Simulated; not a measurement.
# SiSnH5O+: geometry optimisation

Method: RHF-MP2, frozen core/def2-TZVP; program: unnamed code.

### Step 1. The starting structure

SMILES `[SiH3][O][SnH2+]`, 8 atoms, charge 1, spin multiplicity 1.

Atoms are counted from 1 here; the program's logs count them from 0.

Bond lengths: Si1–O2 1.746 Å, Si1–H4 1.501 Å, Si1–H5 1.496 Å, Si1–H6 1.495 Å, O2–Sn3 1.924 Å, Sn3–H7 1.705 Å, Sn3–H8 1.714 Å. Angles: O2–Si1–H4 107.5°, O2–Si1–H5 105.1°, O2–Si1–H6 105.1°, H4–Si1–H5 112.4°, H4–Si1–H6 112.4°, H5–Si1–H6 113.6°, Si1–O2–Sn3 140.1°, O2–Sn3–H7 110.4°, O2–Sn3–H8 116.1°, H7–Sn3–H8 133.5°.

As a file:

```
Si   -0.78345    1.25045   -0.34650
O     0.55452    0.28044    0.21564
Sn    1.04196   -1.56536    0.45639
H    -1.89502    0.31300   -0.71956
H    -0.25231    2.00296   -1.52543
H    -1.14097    2.12712    0.81098
H     2.61515   -1.68557    1.10146
H    -0.13988   -2.72304    0.00702
```

### Step 2. Relaxation

Input file input.yaml:

```yaml
crystal:
  periodic: [false, false, false]
  atoms:
    - { symbol: Si, position_ang: [-0.783452, 1.250447, -0.3465] }
    - { symbol: O, position_ang: [0.554517, 0.280439, 0.215637] }
    - { symbol: Sn, position_ang: [1.041956, -1.56536, 0.456394] }
    - { symbol: H, position_ang: [-1.895016, 0.313002, -0.719563] }
    - { symbol: H, position_ang: [-0.25231, 2.002955, -1.52543] }
    - { symbol: H, position_ang: [-1.140973, 2.127118, 0.810982] }
    - { symbol: H, position_ang: [2.615145, -1.685566, 1.101459] }
    - { symbol: H, position_ang: [-0.139876, -2.723036, 0.007021] }
total_charge: 1
basis:
  gaussian: { orbitals: def2-TZVP }
hamiltonian:
  xc: hf
output:
  forces: true
correlation:
  method: mp2
relax:
  f_tol: 0.003
  max_steps: 120
```

Launch:

```bash
$ dft run input.yaml --threads 1 --pin off --max-ram 2560MiB --backend cpu --events-out ev --progress --plain --runs-dir out
```

Q: Estimate wall time and peak memory on 1 thread of Arm Neoverse V1, shared host.

About 2 min, with a peak of 0.44 GiB.
